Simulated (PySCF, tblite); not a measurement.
# C5H10GeSe: geometry, infrared bands and NMR shifts

What infrared bands and NMR shifts should C5H10GeSe (`[SeH][CH2][GeH]1[CH2]C=C[CH2]1`) show?

Programs: tblite 0.8.0 and PySCF 2.14.0, with density-fitted response routines of our own. Each step states its level of theory. These are calculated values for one molecule in the gas phase, unless marked as measured. Atoms count from 0, in the outputs and in this text.

### Step 1. The molecule as given

17 atoms, charge 0, multiplicity 1; geometry from: force field or distance geometry start.

Bonds of the start (Å): Se0–C1 1.95, C1–Ge2 1.90, Ge2–C3 1.97, C3–C4 1.47, C4–C5 1.27, C5–C6 1.48, C6–Ge2 1.96, Se0–H7 1.52, C1–H8 1.11, C1–H9 1.11, Ge2–H10 1.54, C3–H11 1.12, C3–H12 1.11, C4–H13 1.13, C5–H14 1.14, C6–H15 1.10, C6–H16 1.11.

### Step 2. Geometry optimisation with GFN2-xTB

Job settings and geometry (Å):

```
{"job": {"kind": "relax", "xc": "GFN2-xTB", "basis": "xTB"}, "charge": 0, "multiplicity": 1}
Se     2.583700    -0.494700     1.313000
C      2.134600    -0.088900    -0.539500
Ge     0.273900     0.078000    -0.869100
C     -0.826300    -1.199000     0.141700
C     -1.981800    -0.331500     0.425500
C     -1.857000     0.936200     0.388900
C     -0.554100     1.570100     0.091400
H      2.949100    -1.967100     1.436800
H      2.533100    -0.902300    -1.186500
H      2.653300     0.845000    -0.827200
H     -0.139400     0.110200    -2.354900
H     -0.298800    -1.559800     1.058100
H     -1.109700    -2.035600    -0.522800
H     -2.973100    -0.820100     0.643300
H     -2.740700     1.629200     0.598600
H     -0.645800     2.455500    -0.547200
H     -0.008000     1.786700     1.038900
```

Run with:

```
$ OMP_NUM_THREADS=1 python probes_run.py task.json out
```

The driver reads the jobs from task.json and runs them one after another.

Log:

```text
step      E/eV     max force
  0    -566.40444    4.716
  1    -566.61181    3.556
  2    -566.76000    0.757
  3    -566.80958    0.652
  4    -566.87990    1.286
  5    -566.93761    0.839
  6    -566.96785    0.504
  7    -566.98960    0.328
  8    -567.00353    0.380
  9    -567.01499    0.262
 10    -567.02419    0.275
 11    -567.03217    0.222
 12    -567.03783    0.228
 13    -567.04201    0.149
 14    -567.04549    0.144
 15    -567.04831    0.129
 16    -567.05049    0.107
 17    -567.05213    0.108
 18    -567.05363    0.104
 19    -567.05539    0.117
 20    -567.05747    0.141
 21    -567.05957    0.132
 22    -567.06122    0.094
 23    -567.06243    0.075
 24    -567.06368    0.093
 25    -567.06511    0.134
 26    -567.06672    0.135
 27    -567.06842    0.111
 28    -567.07008    0.091
 29    -567.07165    0.089
 30    -567.07328    0.100
 31    -567.07521    0.105
 32    -567.07745    0.103
 33    -567.07988    0.137
 34    -567.08233    0.144
 35    -567.08416    0.111
 36    -567.08512    0.162
 37    -567.08596    0.099
 38    -567.08700    0.098
 39    -567.08958    0.125
 40    -567.09087    0.091
 41    -567.09299    0.076
 42    -567.09403    0.081
 43    -567.09461    0.072
 44    -567.09546    0.070
 45    -567.09663    0.081
 46    -567.09730    0.067
 47    -567.09786    0.062
 48    -567.09864    0.072
 49    -567.09965    0.074
 50    -567.10076    0.088
 51    -567.10173    0.082
 52    -567.10257    0.068
 53    -567.10338    0.073
 54    -567.10431    0.074
 55    -567.10549    0.084
 56    -567.10691    0.105
 57    -567.10834    0.127
 58    -567.10977    0.109
 59    -567.11129    0.138
 60    -567.11285    0.150
 61    -567.11421    0.108
 62    -567.11529    0.084
 63    -567.11621    0.071
 64    -567.11699    0.115
 65    -567.11786    0.105
 66    -567.11859    0.053
 67    -567.11917    0.040
 68    -567.11938    0.045
 69    -567.11969    0.037
 70    -567.11984    0.029
 71    -567.11998    0.029
 72    -567.12012    0.036
 73    -567.12032    0.037
 74    -567.12054    0.031
 75    -567.12077    0.037
 76    -567.12105    0.044
 77    -567.12146    0.068
 78    -567.12216    0.094
 79    -567.12321    0.099
 80    -567.12435    0.072
 81    -567.12536    0.059
 82    -567.12626    0.068
 83    -567.12721    0.091
 84    -567.12840    0.097
 85    -567.12951    0.067
 86    -567.13010    0.124
 87    -567.13133    0.082
 88    -567.13281    0.075
 89    -567.13686    0.130
 90    -567.13834    0.220
 91    -567.14023    0.120
 92    -567.14245    0.087
 93    -567.14346    0.144
 94    -567.14433    0.128
 95    -567.14573    0.079
 96    -567.14669    0.049
 97    -567.14714    0.074
 98    -567.14755    0.050
 99    -567.14797    0.033
100    -567.14819    0.037
101    -567.14834    0.030
102    -567.14850    0.027
103    -567.14861    0.022
104    -567.14872    0.020
105    -567.14880    0.019
106    -567.14887    0.015
107    -567.14893    0.014
108    -567.14899    0.015
109    -567.14904    0.015
110    -567.14909    0.019
111    -567.14913    0.019
112    -567.14917    0.015
113    -567.14920    0.013
114    -567.14924    0.016
115    -567.14929    0.017
116    -567.14934    0.019
117    -567.14939    0.018
118    -567.14944    0.014
119    -567.14947    0.011
120    -567.14950    0.011
121    -567.14952    0.013
122    -567.14956    0.014
123    -567.14960    0.018
124    -567.14967    0.018
125    -567.14975    0.020
126    -567.14986    0.018
127    -567.14999    0.025
128    -567.15012    0.026
129    -567.15026    0.028
130    -567.15037    0.023
131    -567.15046    0.022
132    -567.15055    0.023
133    -567.15066    0.022
134    -567.15078    0.027
135    -567.15089    0.029
136    -567.15099    0.021
137    -567.15108    0.020
138    -567.15118    0.018
139    -567.15127    0.019
140    -567.15134    0.017
141    -567.15139    0.014
142    -567.15142    0.013
143    -567.15147    0.013
144    -567.15151    0.015
145    -567.15157    0.016
146    -567.15163    0.016
147    -567.15168    0.015
148    -567.15172    0.014
149    -567.15175    0.017
150    -567.15178    0.015
151    -567.15182    0.018
152    -567.15188    0.022
153    -567.15193    0.016
154    -567.15196    0.016
155    -567.15200    0.015
156    -567.15203    0.013
157    -567.15207    0.018
158    -567.15211    0.014
159    -567.15215    0.013
160    -567.15218    0.011
161    -567.15221    0.010
162    -567.15223    0.011
163    -567.15224    0.008
```

Relaxation path: (not every step is listed)

```
step  energy from step 0 (eV)  largest force (eV/Å)
   0                   0.0000                4.7160
   1                  -0.2074                3.5559
   2                  -0.3556                0.7574
   3                  -0.4051                0.6525
   4                  -0.4755                1.2863
   5                  -0.5332                0.8387
   6                  -0.5634                0.5040
   7                  -0.5852                0.3279
   8                  -0.5991                0.3801
  23                  -0.6580                0.0751
  38                  -0.6826                0.0981
  53                  -0.6989                0.0732
  68                  -0.7149                0.0450
  83                  -0.7228                0.0912
  98                  -0.7431                0.0497
 113                  -0.7448                0.0135
 128                  -0.7457                0.0263
 143                  -0.7470                0.0133
 158                  -0.7477                0.0141
 159                  -0.7477                0.0127
 160                  -0.7477                0.0109
 161                  -0.7478                0.0102
 162                  -0.7478                0.0106
 163                  -0.7478                0.0083
```

Distances of close pairs at the start and the end, largest changes first:

| bond | before (Å) | after (Å) | change (Å) |
| --- | --- | --- | --- |
| C1–Ge2 | 1.897 | 2.000 | +0.103 |
| Se0–H7 | 1.522 | 1.445 | -0.077 |
| C5–H14 | 1.142 | 1.081 | -0.061 |
| C4–C5 | 1.274 | 1.323 | +0.049 |
| C4–H13 | 1.126 | 1.081 | -0.045 |
| Ge2–C6 | 1.958 | 1.987 | +0.029 |
| C3–C4 | 1.473 | 1.501 | +0.029 |
| C3–H11 | 1.117 | 1.092 | -0.025 |

The next job starts from the end point, and lists it.

### Step 3. Infrared spectrum with GFN2-xTB

Job settings and geometry (Å):

```
{"job": {"kind": "ir", "xc": "GFN2-xTB", "basis": "xTB"}, "charge": 0, "multiplicity": 1}
Se     2.437320    -0.027442     1.476604
C      2.233047    -0.182093    -0.469112
Ge     0.341309     0.082554    -1.061615
C     -0.894485    -1.287412    -0.315904
C     -1.691632    -0.508839     0.690004
C     -1.551325     0.802760     0.792365
C     -0.584634     1.543683    -0.083515
H      1.330986    -0.895533     1.810652
H      2.625073    -1.151325    -0.776656
H      2.877607     0.592112    -0.884812
H      0.350829     0.181896    -2.578768
H     -0.388864    -2.130710     0.158907
H     -1.558610    -1.706050    -1.073644
H     -2.382729    -1.056526     1.315848
H     -2.123132     1.379221     1.506096
H     -1.118878     2.229075    -0.742415
H      0.091118     2.146659     0.524978
```

Log:

```text
mode    cm-1     km/mol
  1      34.8      0.27
  2      49.0      0.57
  3     101.4      1.20
  4     118.6     10.84
  5     159.4      7.42
  6     176.5      1.22
  7     344.4     14.05
  8     350.8      0.40
  9     482.2      4.61
 10     529.1      7.50
 11     536.5     55.49
 12     583.3     34.82
 13     617.8     31.26
 14     636.3     26.04
 15     644.7     38.45
 16     680.9    162.16
 17     745.0     37.38
 18     762.6     14.28
 19     768.3     57.65
 20     791.2     60.86
 21     906.4      0.01
 22     961.5      2.24
 23    1005.8     13.74
 24    1024.4     10.19
 25    1079.1      0.07
 26    1093.0     15.24
 27    1108.4      0.96
 28    1126.9      9.21
 29    1193.1      0.08
 30    1219.7      3.69
 31    1316.7      9.51
 32    1403.2      2.59
 33    1432.1      5.36
 34    1443.5     11.10
 35    1708.2     17.84
 36    1865.9    543.85
 37    2043.6    390.35
 38    2938.2     47.57
 39    2949.3     34.52
 40    2953.5     13.22
 41    2962.8     16.00
 42    2969.6     26.92
 43    2970.1     21.63
 44    3052.9     21.10
 45    3068.5     88.19
```

Which atoms move in the most intense modes:

```
cm⁻¹  km/mol                                   atoms
 536    55.5                                H10 75 %
 681   162.2            H10 26 %, H14 18 %, H13 18 %
 768    57.6               H7 18 %, C3 11 %, C4 10 %
 791    60.9  H13 17 %, H14 15 %, H15 12 %, H12 10 %
1866   543.9                                H10 98 %
2044   390.4                                 H7 99 %
2938    47.6                      H11 61 %, H12 29 %
3068    88.2                      H14 56 %, H13 35 %
```

### Step 4. NMR shieldings: PBE0/pcSseg-1

The job, as its differences from that of step 3:

```diff
@@ -1,2 +1,2 @@
-{"job": {"kind": "ir", "xc": "GFN2-xTB", "basis": "xTB"}, "charge": 0, "multiplicity": 1}
+{"job": {"kind": "nmr", "xc": "PBE0", "basis": "pcSseg-1"}, "charge": 0, "multiplicity": 1}
 Se     2.437320    -0.027442     1.476604
```

With the program's defaults for keys left out, this is: GIAO PBE0/pcSseg-1 NMR shielding, non-relativistic, gas phase.

Log:

```text
coarse grid: 65368 points
cycle   1  E = -4673.7068573135  dE = -9.770e-01  |g| = 1.130e+00  |ddm| = 3.959e+00
cycle   2  E = -4673.6744292049  dE =  3.243e-02  |g| = 1.038e+00  |ddm| = 1.093e+00
cycle   3  E = -4673.7973108433  dE = -1.229e-01  |g| = 1.691e-01  |ddm| = 7.430e-01
cycle   4  E = -4673.8018904977  dE = -4.580e-03  |g| = 3.235e-02  |ddm| = 1.412e-01
cycle   5  E = -4673.8020467939  dE = -1.563e-04  |g| = 9.787e-03  |ddm| = 2.926e-02
cycle   6  E = -4673.8020678268  dE = -2.103e-05  |g| = 3.005e-03  |ddm| = 1.051e-02
cycle   7  E = -4673.8020696898  dE = -1.863e-06  |g| = 1.097e-03  |ddm| = 3.483e-03
final grid: 135872 points
cycle   8  E = -4673.8021046198  dE =  3.083e-07  |g| = 1.747e-03  |ddm| = 4.499e-03
cycle   9  E = -4673.8021030106  dE =  1.609e-06  |g| = 3.038e-03  |ddm| = 4.100e-03
cycle  10  E = -4673.8021053847  dE = -2.374e-06  |g| = 2.182e-04  |ddm| = 2.662e-03
cycle  11  E = -4673.8021053955  dE = -1.080e-08  |g| = 1.404e-05  |ddm| = 2.032e-04
cycle  12  E = -4673.8021053955  dE = -1.455e-11  |g| = 6.947e-06  |ddm| = 2.849e-05
converged SCF energy = -4673.8021053955

GIAO shielding tensors (ppm)
atom      isotropic    diamagn.    paramagn.     s11        s22        s33       span
  0 Se    1930.113    2998.652   -1068.539   1662.309   1717.336   2410.693    748.384
  1 C      178.042     250.535     -72.493    168.847    176.417    188.861     20.014
  2 Ge    1364.234    2754.106   -1389.873   1260.983   1386.468   1445.249    184.266
  3 C      167.289     251.233     -83.944    153.685    159.336    188.847     35.162
  4 C       48.715     255.071    -206.356    -56.689     61.165    141.669    198.358
  5 C       46.089     254.645    -208.556    -60.486     57.181    141.572    202.059
  6 C      167.495     250.825     -83.330    153.626    159.323    189.536     35.910
  7 H       30.319      30.963      -0.644     19.760     29.373     41.825     22.065
  8 H       29.433      29.710      -0.277     21.827     28.063     38.408     16.581
  9 H       30.422      29.953       0.469     23.882     28.246     39.137     15.255
 10 H       26.589      28.993      -2.404     19.552     20.850     39.365     19.813
 11 H       30.018      31.279      -1.261     25.254     28.427     36.373     11.119
 12 H       29.820      29.948      -0.128     24.450     26.474     38.535     14.085
 13 H       25.512      30.331      -4.820     22.769     26.222     27.543      4.774
 14 H       25.421      30.101      -4.681     22.700     26.250     27.312      4.612
 15 H       29.904      29.753       0.152     24.508     26.508     38.697     14.189
 16 H       29.383      30.435      -1.053     24.013     28.464     35.671     11.658
```

It took 53 s on 1 thread of Arm Neoverse V2, shared host; peak memory 1.1 GiB.

Shifts follow as δ = σ(reference) − σ, with reference shieldings (ppm) from runs at the same level and on the same kind of geometry: 1H TMS 31.72, 13C TMS 186.9, 77Se Me2Se 1758, 73Ge GeMe4 1331. The references are single molecules in the gas phase. Atoms listed in one row are averaged.

```csv
atoms,environment,σ (ppm),δ (ppm)
"C4, C5",alkene CH,47.4,139.5
"C3, C6",allylic sp3 CH2 bonded to Ge,167.4,19.5
C1,sp3 CH2 bonded to Ge and Se,178.0,8.9
"H13, H14",hydrogen on an alkene CH,25.47,6.25
H10,"hydrogen on a germanium bonded to 3 C, in a 5-membered ring",26.59,5.13
"H11, H16",hydrogen on an allylic sp3 CH2 bonded to Ge,29.70,2.02
"H12, H15",hydrogen on an allylic sp3 CH2 bonded to Ge,29.86,1.85
"H8, H9",hydrogen on an sp3 CH2 bonded to Ge and Se,29.93,1.79
H7,hydrogen on a selenium bonded to C,30.32,1.40
Se0,"selenium bonded to C, H",1930,-172
Ge2,"germanium bonded to 3 C, H, in a 5-membered ring",1364,-33
```

Charges from the same density, by scheme (e):

```
 atoms  Mulliken    IAO  Hirshfeld  ESP fit
   Se0     -0.17   0.01      -0.01    -0.19
    C1     -0.54  -0.62      -0.17    -0.51
   Ge2      0.64   0.76       0.37     0.31
C3, C6     -0.44  -0.51      -0.16    -0.04
C4, C5     -0.14  -0.16      -0.06    -0.22
```

Mayer bond orders: Se0–C1 1.01, C1–Ge2 0.89, Ge2–C3 0.95, C3–C4 1.01, C4–C5 1.91, C5–C6 1.01, C6–Ge2 0.96.

Ring of atoms Ge2, C3, C4, C5, C6: NICS(0) -3.4, NICS(1) -3.6, NICS(1)zz -4.6 ppm (means of both faces).

Orbitals, density, ELF and potential are computed afterwards from the orbital file.

Frontier orbitals at PBE0/pcSseg-1, with the share of their density that lies nearest to each atom:

```
orbital  energy (eV)                     lies on
   HOMO        -6.32            Se0 72 %; H7 9 %
   LUMO         0.24  Se0 38 %; H7 15 %; C1 14 %
```

ELF in a plane through or near 6 of the atoms.

Ten even steps from '0' (0.00) to '9' (1.00):
```
0000000000000000000000000000
0000000000000000000000000000
0000000000000000000000000000
0000000000002674100000000000
0000000000019999500000000000
0000000000019999610022000000
0000179830004998544688400000
0000499973002565876898300000
0000499985312456832475100000
0000147434842220367852000000
0000157334842220367852000000
0000699975423666862564100000
0000799952113662686564100000
0000389710003783352232000000
0000001000005898530000000000
0000000000003786210000000000
0000000000000111000000000000
0000000000000000000000000000
0000000000000000000000000000
0000000000000000000000000000
```
The map spans 11.1 Å across and 9.5 Å up, centred on the molecule. Atoms in the plane (x, y in Å): C1 (-2.3, 0.0), C4 (1.7, 0.7), C6 (0.7, -1.5), H8 (-2.8, 0.9), H9 (-2.9, -0.9), H11 (0.2, 2.2).

On the surface of density 0.002 e/bohr³ the electrostatic potential runs from -0.94 V near Se0 to 0.91 V near H9.

### Step 5. What came out

| quantity | value |
| --- | --- |
| strongest single infrared mode (GFN2-xTB) | 1866 cm⁻¹, 544 km/mol |
| zero-point energy (GFN2-xTB) | 78.5 kcal/mol |
| 13C shifts against TMS (PBE0/pcSseg-1, means over atoms taken as alike) | 139.5, 19.5, 8.9 ppm |
| 1H shifts against TMS (PBE0/pcSseg-1, means over atoms taken as alike) | 6.25, 5.13, 2.02, 1.85, 1.79, 1.40 ppm |
| 77Se shifts against Me2Se (PBE0/pcSseg-1) | -172 ppm |
| 73Ge shifts against GeMe4 (PBE0/pcSseg-1) | -33 ppm |
| surface potential, least and greatest | -0.94 V and 0.91 V |

What this shows: The optimisation took 163 steps and gained 0.748 eV; among the close pairs (by a distance rule), C1–Ge2 changed most, from 1.897 to 2.000 Å. No mode is imaginary among the 45: a minimum at this level. The strongest single mode, at 1866 cm⁻¹, moves mainly H10. Unscaled tight-binding wavenumbers are off by several per cent, some by more. Its intensities can rank the bands wrongly. The most deshielded carbon is C4, C5 (mean) (alkene CH), at 139.5 ppm: as expected for a trigonal carbon in a double bond. The most deshielded hydrogen is H13, H14 (mean) (hydrogen on an alkene CH), at 6.25 ppm: attached to an sp2 carbon and in the plane of the double bond. At PBE0/pcSseg-1: The largest span, 748 ppm, is at Se0, where the paramagnetic term is -1069 ppm. Spin-orbit coupling is left out, which matters for shieldings and couplings at and beside the heavy atoms.
